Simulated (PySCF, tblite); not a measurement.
# C₅H₅BrF₂Si: geometry, infrared bands and NMR shifts

Wanted: the infrared bands and NMR shifts of C₅H₅BrF₂Si (`F/C(Br)=C(\F)C#CC[SiH3]`), by calculation.

The runs use tblite 0.8.0 and PySCF 2.14.0, with density-fitted response routines of our own; the level of theory stands in each step. All values are computed, except where a source is named. Atoms are numbered from 0 throughout.

## Step 1: Starting geometry

14 atoms, charge 0, multiplicity 1; geometry from: force field or distance geometry start.

Bonds of the start (Å): F0–C1 1.34, C1–Br2 1.95, C1–C3 1.33, C3–F4 1.35, C3–C5 1.45, C5–C6 1.21, C6–C7 1.47, C7–Si8 1.86, C7–H9 1.12, C7–H10 1.10, Si8–H11 1.49, Si8–H12 1.45, Si8–H13 1.49.

## Step 2: Optimising the geometry with GFN2-xTB

Job settings and geometry (Å):

```
{"job": {"kind": "relax", "xc": "GFN2-xTB", "basis": "xTB"}, "charge": 0, "multiplicity": 1}
F     -4.397700    -0.797400    -0.687000
C     -3.186000    -0.637500    -0.133900
Br    -2.645600    -1.807300     1.323300
C     -2.312200     0.283100    -0.526700
F     -2.573700     1.151400    -1.522300
C     -1.011400     0.412100     0.102800
C      0.078400     0.550700     0.616900
C      1.402600     0.720100     1.224500
Si     2.617400    -0.319000     0.265800
H      1.691900     1.798600     1.140100
H      1.415300     0.431000     2.289900
H      3.141900    -1.400100     1.144000
H      2.028600    -0.963200    -0.897200
H      3.749700     0.576900    -0.082300
```

Started as:

```console
> OMP_NUM_THREADS=1 python probes_run.py task.json out
```

One launch serves the whole session: the jobs run in the order shown.

Log:

```text
step      E/eV     max force
  0    -773.50797    1.919
  1    -773.62182    1.254
  2    -773.66014    2.369
  3    -773.69466    0.855
  4    -773.71889    0.537
  5    -773.73434    0.283
  6    -773.74114    0.305
  7    -773.74552    0.256
  8    -773.74953    0.130
  9    -773.75176    0.131
 10    -773.75323    0.108
 11    -773.75442    0.101
 12    -773.75561    0.091
 13    -773.75663    0.075
 14    -773.75744    0.071
 15    -773.75814    0.073
 16    -773.75879    0.076
 17    -773.75930    0.058
 18    -773.75965    0.046
 19    -773.75991    0.036
 20    -773.76013    0.036
 21    -773.76030    0.035
 22    -773.76046    0.030
 23    -773.76061    0.036
 24    -773.76076    0.032
 25    -773.76086    0.024
 26    -773.76092    0.019
 27    -773.76096    0.018
 28    -773.76102    0.024
 29    -773.76110    0.022
 30    -773.76118    0.025
 31    -773.76125    0.022
 32    -773.76131    0.023
 33    -773.76139    0.034
 34    -773.76151    0.042
 35    -773.76168    0.044
 36    -773.76189    0.039
 37    -773.76211    0.036
 38    -773.76235    0.045
 39    -773.76266    0.060
 40    -773.76302    0.051
 41    -773.76329    0.030
 42    -773.76342    0.026
 43    -773.76352    0.030
 44    -773.76365    0.033
 45    -773.76385    0.035
 46    -773.76407    0.036
 47    -773.76424    0.028
 48    -773.76437    0.031
 49    -773.76454    0.038
 50    -773.76483    0.056
 51    -773.76524    0.061
 52    -773.76559    0.051
 53    -773.76581    0.053
 54    -773.76598    0.052
 55    -773.76622    0.051
 56    -773.76661    0.064
 57    -773.76710    0.085
 58    -773.76772    0.068
 59    -773.76838    0.072
 60    -773.76892    0.072
 61    -773.76967    0.073
 62    -773.77063    0.097
 63    -773.77089    0.094
 64    -773.77232    0.092
 65    -773.77324    0.097
 66    -773.77690    0.215
 67    -773.77888    0.104
 68    -773.78118    0.099
 69    -773.78247    0.117
 70    -773.78342    0.209
 71    -773.78489    0.083
 72    -773.78597    0.078
 73    -773.78734    0.093
 74    -773.78903    0.133
 75    -773.79238    0.161
 76    -773.78531    0.384
 77    -773.79754    0.137
 78    -773.80007    0.114
 79    -773.79904    0.298
 80    -773.80474    0.076
 81    -773.80589    0.081
 82    -773.80673    0.151
 83    -773.80785    0.080
 84    -773.80880    0.067
 85    -773.81068    0.067
 86    -773.81121    0.056
 87    -773.81147    0.034
 88    -773.81176    0.028
 89    -773.81219    0.034
 90    -773.81236    0.034
 91    -773.81245    0.019
 92    -773.81248    0.017
 93    -773.81251    0.018
 94    -773.81255    0.017
 95    -773.81259    0.012
 96    -773.81261    0.009
```

Step by step: (not every step is listed)

```csv
step,energy from step 0 (eV),largest force (eV/Å)
0,0.0000,1.9192
1,-0.1138,1.2542
2,-0.1522,2.3694
3,-0.1867,0.8548
4,-0.2109,0.5366
5,-0.2264,0.2828
6,-0.2332,0.3047
7,-0.2376,0.2559
8,-0.2416,0.1298
16,-0.2508,0.0758
24,-0.2528,0.0321
32,-0.2533,0.0227
40,-0.2550,0.0513
48,-0.2564,0.0312
56,-0.2586,0.0636
64,-0.2644,0.0922
72,-0.2780,0.0778
80,-0.2968,0.0761
88,-0.3038,0.0282
91,-0.3045,0.0190
92,-0.3045,0.0169
93,-0.3045,0.0183
94,-0.3046,0.0166
95,-0.3046,0.0124
96,-0.3046,0.0088
```

Close pairs (by a distance rule), those that changed most:

```csv
bond,before (Å),after (Å),change (Å)
C1–Br2,1.945,1.880,-0.065
C7–Si8,1.864,1.925,+0.061
C3–C5,1.451,1.402,-0.048
C6–C7,1.467,1.427,-0.040
C7–H9,1.120,1.091,-0.028
Si8–H11,1.488,1.460,-0.028
Si8–H13,1.485,1.464,-0.021
C7–H10,1.104,1.091,-0.013
```

The end geometry stands in the next job.

## Step 3: Infrared spectrum with GFN2-xTB

Job settings and geometry (Å):

```
{"job": {"kind": "ir", "xc": "GFN2-xTB", "basis": "xTB"}, "charge": 0, "multiplicity": 1}
F     -4.343952    -0.947896    -0.464964
C     -3.116245    -0.746203     0.011103
Br    -2.603196    -1.959861     1.351944
C     -2.303706     0.231560    -0.413093
F     -2.730854     1.067230    -1.383271
C     -1.013530     0.448072     0.092237
C      0.091762     0.686589     0.513927
C      1.410914     0.897869     1.014562
Si     2.649475    -0.385035     0.288940
H      1.731377     1.910201     0.762277
H      1.393682     0.811504     2.102464
H      2.212607    -1.721546     0.683416
H      2.665971    -0.237159    -1.165336
H      3.955015    -0.055799     0.863653
```

Log:

```text
mode    cm-1     km/mol
  1      11.5      0.08
  2      48.5      0.28
  3      65.4      0.01
  4     107.9      0.20
  5     108.2      0.20
  6     177.6      5.81
  7     201.3      1.83
  8     268.9      1.48
  9     288.8      6.41
 10     315.5      6.12
 11     354.0     13.21
 12     375.4      1.87
 13     466.5     11.16
 14     499.1     22.83
 15     499.8     11.42
 16     505.0     12.09
 17     577.6     12.46
 18     703.6     20.85
 19     746.7      0.07
 20     774.0    176.01
 21     775.4    262.17
 22     779.6    441.87
 23     854.7    102.22
 24    1030.9    265.15
 25    1096.3     30.95
 26    1108.7     69.85
 27    1172.2    122.79
 28    1327.1     33.02
 29    1418.5      4.54
 30    1655.1     52.47
 31    2270.4    323.71
 32    2289.2    246.47
 33    2302.2    238.35
 34    2337.9    381.83
 35    2965.9     16.10
 36    2975.1     21.92
```

Which atoms move in the most intense modes:

```csv
cm⁻¹,km/mol,atoms
774,176.0,"H11 55 %, H12 23 %, H13 11 %"
775,262.2,"H13 31 %, H12 29 %, H11 16 %"
780,441.9,"H13 39 %, H12 34 %, H11 12 %"
1031,265.1,"C3 19 %, C1 18 %, C7 16 %, F4 14 %"
2270,323.7,H13 97 %
2289,246.5,H12 96 %
2302,238.3,H11 96 %
2338,381.8,"C6 49 %, C5 48 %"
```

## Step 4: NMR shieldings: PBE0/pcSseg-1

The job, as its differences from that of step 3:

```diff
@@ -1,2 +1,2 @@
-{"job": {"kind": "ir", "xc": "GFN2-xTB", "basis": "xTB"}, "charge": 0, "multiplicity": 1}
+{"job": {"kind": "nmr", "xc": "PBE0", "basis": "pcSseg-1"}, "charge": 0, "multiplicity": 1}
 F     -4.343952    -0.947896    -0.464964
```

With the program's defaults for keys left out, this is: GIAO PBE0/pcSseg-1 NMR shielding, non-relativistic, gas phase.

Log:

```text
coarse grid: 62608 points
cycle   1  E = -3255.4925649183  dE =  1.230e-01  |g| = 9.692e-01  |ddm| = 4.199e+00
cycle   2  E = -3255.3306349889  dE =  1.619e-01  |g| = 1.202e+00  |ddm| = 2.035e+00
cycle   3  E = -3255.5657022110  dE = -2.351e-01  |g| = 3.605e-01  |ddm| = 1.529e+00
cycle   4  E = -3255.5897856770  dE = -2.408e-02  |g| = 1.483e-01  |ddm| = 4.049e-01
cycle   5  E = -3255.5944207105  dE = -4.635e-03  |g| = 4.806e-02  |ddm| = 1.405e-01
cycle   6  E = -3255.5948793800  dE = -4.587e-04  |g| = 1.309e-02  |ddm| = 4.597e-02
cycle   7  E = -3255.5949139284  dE = -3.455e-05  |g| = 5.029e-03  |ddm| = 1.516e-02
cycle   8  E = -3255.5949192544  dE = -5.326e-06  |g| = 8.134e-04  |ddm| = 6.663e-03
final grid: 131112 points
cycle   9  E = -3255.5949566413  dE =  1.190e-07  |g| = 1.160e-03  |ddm| = 4.548e-03
cycle  10  E = -3255.5949561566  dE =  4.847e-07  |g| = 1.832e-03  |ddm| = 3.850e-03
cycle  11  E = -3255.5949569623  dE = -8.058e-07  |g| = 2.815e-04  |ddm| = 2.340e-03
cycle  12  E = -3255.5949569810  dE = -1.863e-08  |g| = 5.522e-05  |ddm| = 2.751e-04
cycle  13  E = -3255.5949569816  dE = -6.385e-10  |g| = 1.123e-05  |ddm| = 5.478e-05
converged SCF energy = -3255.5949569816

GIAO shielding tensors (ppm)
atom      isotropic    diamagn.    paramagn.     s11        s22        s33       span
  0 F      261.460     468.040    -206.580    216.540    241.862    325.978    109.438
  1 C       24.634     253.975    -229.341    -32.071     48.751     57.222     89.293
  2 Br    1996.809    3123.821   -1127.012   1448.444   1699.226   2842.757   1394.313
  3 C       47.683     247.195    -199.512    -21.162     80.359     83.854    105.016
  4 F      304.779     472.158    -167.379    238.198    300.211    375.928    137.730
  5 C      112.809     261.112    -148.302     27.291     34.539    276.598    249.306
  6 C       74.713     263.269    -188.555      2.560     12.011    209.569    207.010
  7 C      185.506     256.820     -71.313    176.218    177.849    202.453     26.235
  8 Si     416.375     878.964    -462.589    388.194    406.492    454.438     66.244
  9 H       29.585      29.076       0.509     24.119     27.964     36.674     12.555
 10 H       29.576      29.584      -0.008     24.138     28.407     36.184     12.046
 11 H       27.660      28.870      -1.211     24.128     26.986     31.864      7.736
 12 H       27.621      28.721      -1.101     24.495     26.115     32.252      7.757
 13 H       27.627      27.776      -0.150     24.204     25.104     33.573      9.369
```

Run time: 88 s. Hardware: 1 thread of Arm Neoverse N1, shared host; peak memory 1 GiB.

The references, computed at this level on geometries of the same kind, shield at (ppm): ¹H TMS 31.72, ¹³C TMS 186.9, ²⁹Si TMS 349.2, ¹⁹F CFCl3 170.9, ⁷⁹Br HBr 2622. Their shielding less the atom's gives the shift. The references are single molecules in the gas phase, so shifts against H2O, NH3, PH3, H3PO4 or CFCl3 are not on the usual liquid scales and can be off by tens of ppm. Atoms listed in one row are averaged.

```csv
atoms,environment,σ (ppm),δ (ppm),δ scaled to CDCl3
C1,fully substituted alkene carbon,24.6,162.3,141.6
C3,fully substituted alkene carbon,47.7,139.2,134.0
C6,alkyne carbon,74.7,112.2,107.6
C5,alkyne carbon,112.8,74.1,70.4
C7,propargylic sp3 CH2 bonded to Si,185.5,1.4,-0.5
"H11, H12, H13",hydrogen on a silicon bonded to C,27.64,4.08,–
"H9, H10",hydrogen on a propargylic sp3 CH2 bonded to Si,29.58,2.14,2.12
F0,vinylic fluorine,261.5,-90.5,–
F4,vinylic fluorine,304.8,-133.8,–
Br2,bromine bonded to C,1997,625,–
Si8,"silicon bonded to C, 3 H",416.4,-67.2,–
```

The scaled column applies a straight-line fit of computed shieldings to shifts measured in CDCl3, with any fitted terms for Cl, Br or S neighbours, and one for carbons that bear F (root-mean-square error 0.16 ppm for H, 1.9 ppm for C).

The run also stored atomic charges by several schemes (e):

```csv
atoms,Mulliken,IAO,Hirshfeld,ESP fit
F0,-0.23,-0.22,-0.06,-0.04
C1,0.23,0.16,0.05,-0.24
Br2,-0.07,0.07,0.02,0.07
C3,0.22,0.23,0.05,0.66
F4,-0.26,-0.25,-0.08,-0.20
C5,-0.07,-0.12,-0.10,-0.59
C6,-0.02,0.02,-0.01,0.23
C7,-0.48,-0.55,-0.13,-0.33
Si8,0.53,0.63,0.34,0.47
```

Mayer bond orders: F0–C1 0.96, C1–Br2 1.07, C1–C3 1.65, C3–F4 0.96, C3–C5 1.07, C5–C6 2.34, C6–C7 1.16, C7–Si8 0.86.

The fields below are evaluated on a grid from the run's orbitals.

Frontier orbitals at PBE0/pcSseg-1, with the share of their density that lies nearest to each atom:

```csv
orbital,energy (eV),lies on
HOMO,-6.74,"C1, C6 about 20 % each; C3 16 %; Br2 14 %"
LUMO,-1.01,"C1 29 %; C3, C6 about 19 % each; C5 10 %"
```

ELF in a plane through or near 5 of the atoms.

Ten even steps from ' ' (0.00) to '@' (1.00):
```
                                                        
                                                        
                                  --====--..            
                --%%%%==        --**####**--            
                %%@@@@@@::      ++##%%%%**==            
              ..@@@@@@@@--      ++######==..            
        ::==--::%%@@@@@@        ::++++==..  ..::        
      ..%%@@@@##--**@@**          ..--**--::####::      
      ==@@@@@@@@==++..::  ::++++..  ====--##--%%--      
      ==@@@@@@@@::------::++####++==####::##--%%--      
      ..@@@@@@%%..==%%==++**%%******::%%----%%##::      
        ++%%##--::****--++**%%==**++++--..  ====..      
                  ::--..==**%%##++--++**--..            
                  --==  ..==****....++%%##--            
                  ----    ..----  ..**%%**--            
                                    --==::              
                                                        
                                                        
                                                        
                                                        
```
The map spans 14.2 Å across and 9.3 Å up, centred on the molecule. Atoms in the plane (x, y in Å): F0 (4.5, 0.4), C3 (2.3, -0.6), Si8 (-2.6, 0.5), H11 (-2.1, 1.9), H13 (-4.0, 0.4).

log10 of the density (e/Å³) in the same plane.

Ten even steps from ' ' (-4.0) to '@' (1.7):
```
                                  ..........            
                                ..::::::::..            
              ..::::::....    ..::----==--::..          
            ..::--------::....::--========--::..        
          ..::--========::....--==++++++++==--..        
      ..::::--==++****++--::::--==++****++==----..      
      ..----==++**##**++----::--==++++**++++====--..    
    ..::--==++++******++--------==++++**********==::    
    ..--==++##**%%%%**++====++++++++**######@@##++--    
    ..--==++##**##%%**++++++**********######%%##++--    
    ..::==++******************##########****##**==::    
      ::--====++++**********########@@##++++++++--..    
      ..::::----==++++++++**********####**==--::..      
        ....::::--========++++++++++**##**++--..        
            ....--====----========++****++==::          
                ..::::::::::::::::--======--..          
                  ................::----::..            
                                      ..                
                                                        
                                                        
```
The map spans 14.2 Å across and 9.3 Å up, centred on the molecule. Atoms in the plane (x, y in Å): F0 (4.5, 0.4), C3 (2.3, -0.6), Si8 (-2.6, 0.5), H11 (-2.1, 1.9), H13 (-4.0, 0.4).

On the surface of density 0.002 e/bohr³ the electrostatic potential runs from -0.73 V near F4 to 1.30 V near H13.

## Step 5: What came out

| quantity | value |
| --- | --- |
| strongest single infrared mode (GFN2-xTB) | 780 cm⁻¹, 442 km/mol |
| zero-point energy (GFN2-xTB) | 47.8 kcal/mol |
| ¹³C shifts against TMS (PBE0/pcSseg-1) | 162.3, 139.2, 112.2, 74.1, 1.4 ppm |
| ¹H shifts against TMS (PBE0/pcSseg-1, means over atoms taken as alike) | 4.08, 2.14 ppm |
| ¹⁹F shifts against CFCl3 (PBE0/pcSseg-1) | -90.5, -133.8 ppm |
| ⁷⁹Br shifts against HBr (PBE0/pcSseg-1) | 625 ppm |
| ²⁹Si shifts against TMS (PBE0/pcSseg-1) | -67.2 ppm |
| surface potential, least and greatest | -0.73 V and 1.30 V |

What this shows: Relaxing lowered the energy by 0.305 eV in 96 steps; the close pair that moved most is C1–Br2, from 1.945 to 1.880 Å. No mode is imaginary among the 36: a minimum at this level. The strongest single mode, at 780 cm⁻¹, moves mainly H13 and H12. Unscaled tight-binding wavenumbers are off by several per cent, some by more. Its intensities can rank the bands wrongly. C1 stands next to heavy halogen, whose spin-orbit shielding this run leaves out, so the computed shift lies too far downfield, most of all for carbon beside Br or I. At PBE0/pcSseg-1: Shielding is most anisotropic at Br2 (span 1394 ppm, paramagnetic term -1127 ppm). By nearest atom (PBE0/pcSseg-1), the HOMO sits on C1, C6 about 20 % each; C3 16 % and the LUMO on C1 29 %; C3, C6 about 19 % each. Spin-orbit coupling is left out, which matters for shieldings and couplings at and beside the heavy atoms.
